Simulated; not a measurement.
**SrTe: band gap under strain**

How does strain move the band edges of rocksalt SrTe, and do the functionals agree on it? States: no strain; -3.0 % strain along [111] alone; +2.5 % strain along x alone.

Program: an electronic-structure code. PAW datasets, plane waves. No spin polarisation and no zero-point or thermal motion.

**1. The structure to begin with**

The unstrained cell was relaxed with r2SCAN; in each strained cell the atoms were relaxed again with r2SCAN. Names of k-points are those of the unstrained zone, where strain can split equivalent points. First state: no strain.

Space group Fm-3m (No. 225), cubic; a = 6.706 Å in the conventional setting, 37.69 Å³ an atom. Near Sr stand 6 Te at 3.35 Å; near Te stand 6 Sr at 3.35 Å.

Structure file:

```xyz
2
Lattice="0.0000 3.3528 3.3528 3.3528 0.0000 3.3528 3.3528 3.3528 0.0000" Properties=species:S:1:pos:R:3 pbc="T T T"
Sr    0.0000    0.0000    0.0000
Te    3.3528    3.3528    3.3528
```

**2. No strain: PBE**

input.yaml

```yaml
crystal:
  lattice:
    - [0.0, 3.3527582055, 3.3527582055]
    - [3.3527582055, 0.0, 3.3527582055]
    - [3.3527582055, 3.3527582055, 0.0]
  atoms:
    - { symbol: Sr, position: [0.0, 0.0, 0.0] }
    - { symbol: Te, position: [0.5, 0.5, 0.5] }
kpoints:
  mp_grid: { grid: [6, 6, 6] }
  band_path:
    path:
      - [0.0, 0.0, 0.0]
      - [0.5, 0.0, 0.5]
      - [0.625, 0.25, 0.625]
      - [0.375, 0.375, 0.75]
      - [0.5, 0.5, 0.5]
      - [0.5, 0.25, 0.75]
      - [0.0, 0.5, 0.5]
    npoints: 1
hamiltonian:
  xc: pbe
scf:
  occupations: { method: fermi_dirac, width: 0.02 }
  n_extra_bands: 4
output:
  forces: true
  stress: true
  eigenvalues: true
```

The run is started by

```bash
$ dft run input.yaml --threads 4 --pin off --max-ram 4608MiB --backend cpu --events-out ev --progress --plain --runs-dir out
```

After this run come: No strain: r2SCAN; No strain: HSE06; No strain: G0W0@PBE; -3.0 % strain along [111] alone: PBE; -3.0 % strain along [111] alone: r2SCAN; -3.0 % strain along [111] alone: HSE06; -3.0 % strain along [111] alone: G0W0@PBE; +2.5 % strain along x alone: PBE; +2.5 % strain along x alone: r2SCAN; +2.5 % strain along x alone: HSE06; +2.5 % strain along x alone: G0W0@PBE.

**Question.** What will these runs give?

As calculated:

Least gap in eV (negative: overlap), with the change from the unstrained cell in brackets. G0W0 is on its own coarse mesh.

```
                          state  volume change (%)           PBE        r2SCAN         HSE06          G0W0
                      no strain               +0.0          1.77          2.17          2.49          2.90
-3.0 % strain along [111] alone               -3.0  1.59 (-0.18)  1.99 (-0.18)  2.31 (-0.18)  2.70 (-0.20)
    +2.5 % strain along x alone               +2.5  1.82 (+0.05)  2.22 (+0.05)  2.55 (+0.06)  2.97 (+0.07)
```

In words: The largest move of the HSE06 gap in the table is -0.185 eV, under -3.0 % strain along [111] alone. PBE and HSE06 differ by 0.72 eV on the unstrained gap, and by at most 0.01 eV on its change: the two disagree on the size of the gap but agree on its response to strain. Spin-orbit coupling is left out of the table, though the cell holds Te (Z = 52); in an element this heavy it can shift bands and gaps by tenths of an eV. G0W0 here is at a finite number of bands, screening cutoff and k mesh, not at the basis limit.

Run times: 12 timed runs behind this (inputs of 2 atoms) took 0.75 to 75 s of wall time each (median 9.6 s), on 4 threads of Arm Neoverse V1. Among them: PBE single point (3 runs), 0.75 to 1.2 s each; r2SCAN single point (3 runs), 1.6 to 2.7 s each; HSE06 single point (3 runs), 17 to 19 s each. Each time covers all that its run computed. The hosts were shared with other jobs. The program was a development build.
